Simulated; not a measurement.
# CaCuF3: properties of a relaxed candidate

Computed with an electronic-structure code (DFT PBE, scalar-relativistic, plane waves, PAW, unless a step's input says otherwise).

## 1. The system as given

Symmetry: Pm-3m, No. 221, cubic system. Conventional cell: a = 4.147 Å, b = 4.147 Å, c = 4.147 Å, α = 90.00°, β = 90.00°, γ = 90.00°. Ca (site symmetry m-3m) has 12 F at 2.93 Å as nearest neighbours. Around Cu (site symmetry m-3m) lie 6 F at 2.07 Å. Around F (site symmetry 4/mmm) lie 2 Cu at 2.07 Å and 4 Ca at 2.93 Å.

Coordinates:

```
Ca Cu F
1.0
     4.14706    0.00000    0.00000
     0.00000    4.14706    0.00000
     0.00000    0.00000    4.14706
Ca Cu F
1 1 3
Cartesian
  2.0735 2.0735 2.0735
  0.0000 0.0000 0.0000
  2.0735 0.0000 0.0000
  0.0000 2.0735 0.0000
  0.0000 0.0000 2.0735
```

The cell was relaxed beforehand at this level, from an invented guess; it needn't be the stable form of this composition. At a tolerance of 0.05 Å it has space group Pm-3m (No. 221); it has 14.26 Å³/atom, an uncorrected energy of -2.19 eV/atom over the elements.

## 2. Bands, states and charges

File input.yaml:

```yaml
crystal:
  lattice:
    - [4.1470552778, 0.0, 0.0]
    - [0.0, 4.1470552778, 0.0]
    - [0.0, 0.0, 4.1470552778]
  atoms:
    - { symbol: Ca, position: [0.5, 0.5, 0.5] }
    - { symbol: Cu, position: [0.0, 0.0, 0.0] }
    - { symbol: F, position: [0.5, 0.0, 0.0] }
    - { symbol: F, position: [0.0, 0.5, 0.0] }
    - { symbol: F, position: [0.0, 0.0, 0.5] }
basis:
  ecutwfc: 420
kpoints:
  mp_grid: { grid: [10, 10, 10] }
  band_path:
    path:
      - [[0.0, 0.0, 0.0], [0.0, 0.5, 0.0], [0.5, 0.5, 0.0], [0.0, 0.0, 0.0], [0.5, 0.5, 0.5], [0.0, 0.5, 0.0]]
      - [[0.5, 0.5, 0.5], [0.5, 0.5, 0.0]]
    npoints: 14
hamiltonian:
  xc: pbe
scf:
  occupations: { method: gaussian, width: 0.1 }
  n_extra_bands: 12
output:
  forces: true
  stress: true
  eigenvalues: true
  populations: true
  dos: { projected: true, de: 0.02, nscf_kmesh: { grid: [12, 12, 12] } }
  bader: true
```

Launch:

```sh
> dft run input.yaml --threads 1 --pin off --max-ram 2048MiB --backend cpu --events-out ev --progress --plain --runs-dir out
```

What time and memory should one allow on 1 thread of Intel Xeon Platinum 8375C at 2.90GHz (Ice Lake), shared host?

About 50 s, with a peak of 0.5 GiB.
